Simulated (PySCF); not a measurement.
**UB3LYP/cc-pVDZ run of CH6AlOSi (SMILES [CH3][Al][O][SiH3])**

What is the vertical ionisation energy of CH6AlOSi at UB3LYP/cc-pVDZ? The job is set up through a Python script.

Program for the calculation: PySCF 2.14.0.

### 1 The molecule

CH6AlOSi: 10 atoms, total charge 0, spin state doublet. SMILES: `[CH3][Al][O][SiH3]`. The shape is that of a PBE0-D4/def2-TZVP optimisation. This is one conformer, not always the lowest.

Bond lengths: C1–Al2 1.967 Å, Al2–O3 1.696 Å, O3–Si4 1.625 Å, C1–H5 1.095 Å, C1–H6 1.095 Å, C1–H7 1.091 Å, Si4–H8 1.489 Å, Si4–H9 1.487 Å, Si4–H10 1.488 Å. Some angles: C1–Al2–O3 116.4°, Al2–O3–Si4 163.5°, Al2–C1–H5 108.9°, Al2–C1–H6 109.0°, Al2–C1–H7 113.2°, O3–Si4–H8 111.1°, O3–Si4–H9 110.0°, O3–Si4–H10 110.0°, H5–C1–H6 107.8°, H5–C1–H7 108.9°.

### 2 A single-point energy at UB3LYP/cc-pVDZ

Contents of input.py:

```python
from pyscf import gto, dft

system = gto.M(
    atom='''
C      0.243800     1.981800    -1.341400
Al     1.086500     0.300600    -0.766100
O      0.194200    -0.660700     0.309100
Si    -0.287900    -1.859400     1.294000
H     -0.701000     1.751800    -1.844500
H      0.014800     2.586100    -0.457700
H      0.869800     2.566000    -2.016900
H      0.686800    -2.984600     1.283800
H     -1.611000    -2.377800     0.854700
H     -0.413000    -1.355000     2.687900
''',
    verbose=3,
    max_memory=1860,
    spin=1,
    basis='cc-pvdz',
)

ks = dft.UKS(system)
ks.xc = 'b3lyp'
ks.grids.level = 5
ks.conv_tol = 1e-10
ks.kernel()
if not ks.converged:
    ks = ks.newton().run(ks.mo_coeff, ks.mo_occ)

energy = ks.e_tot
print('E(%s) = %.9f' % ('B3LYP', energy))
```

Launch:

```console
$ OMP_NUM_THREADS=1 python input.py
```

Output:

```text
WARN: HOMO -0.164404991630483 >= LUMO -0.164404991630482

converged SCF energy = -648.945853374192  <S^2> = 0.75236691  2S+1 = 2.0023655
E(B3LYP) = -648.945853374
```

Run time: 50 s. Hardware: 1 thread of Arm Neoverse V1, shared host; peak memory 0.51 GiB.

### 3 The singlet cation, same level

Contents of mol.xyz:

```xyz
10

C      0.243800     1.981800    -1.341400
Al     1.086500     0.300600    -0.766100
O      0.194200    -0.660700     0.309100
Si    -0.287900    -1.859400     1.294000
H     -0.701000     1.751800    -1.844500
H      0.014800     2.586100    -0.457700
H      0.869800     2.566000    -2.016900
H      0.686800    -2.984600     1.283800
H     -1.611000    -2.377800     0.854700
H     -0.413000    -1.355000     2.687900
```

Contents of run.py:

```python
from pyscf import gto, dft

mol = gto.M(
    atom='mol.xyz',
    max_memory=1860,
    charge=1,
    basis='cc-pvdz',
    verbose=3,
)

mf = dft.RKS(mol)
mf.xc = 'b3lyp'
mf.grids.level = 5
mf.conv_tol = 1e-10
mf.kernel()
if not mf.converged:
    mf = mf.newton().run(mf.mo_coeff, mf.mo_occ)

etot = mf.e_tot
print(f'total energy: {etot:.8f} hartree')
```

Launch:

```console
$ OMP_NUM_THREADS=1 python run.py
```

Output:

```text
converged SCF energy = -648.67296955541
total energy: -648.67296956 hartree
```

Wall time 27 s (1 thread of Arm Neoverse V1, shared host); peak memory 0.48 GiB.

### 4 What came out

Level: UB3LYP/cc-pVDZ.

| quantity | value |
| --- | --- |
| doublet CH6AlOSi: total energy | -648.94585 Eh |
| doublet CH6AlOSi: dipole moment | 1.07 D |
| doublet CH6AlOSi: HOMO energy (highest over α and β) | -5.13 eV |
| doublet CH6AlOSi: LUMO energy (lowest over α and β) | -2.41 eV |
| doublet CH6AlOSi: ⟨S²⟩ | 0.752 |
| singlet cation: total energy | -648.67297 Eh |
| singlet cation: HOMO energy | -12.61 eV |
| singlet cation: LUMO energy | -9.57 eV |
| singlet cation: HOMO–LUMO gap | 3.03 eV |
| vertical ionisation energy (to the singlet cation) | 7.426 eV |

What this shows: The vertical ionisation energy comes to 7.43 eV (716 kJ/mol). Only the singlet of the ionised species was computed; a triplet could lie lower. Mulliken charges (singlet cation) run from -0.52 on O3 to +0.94 on Al2.
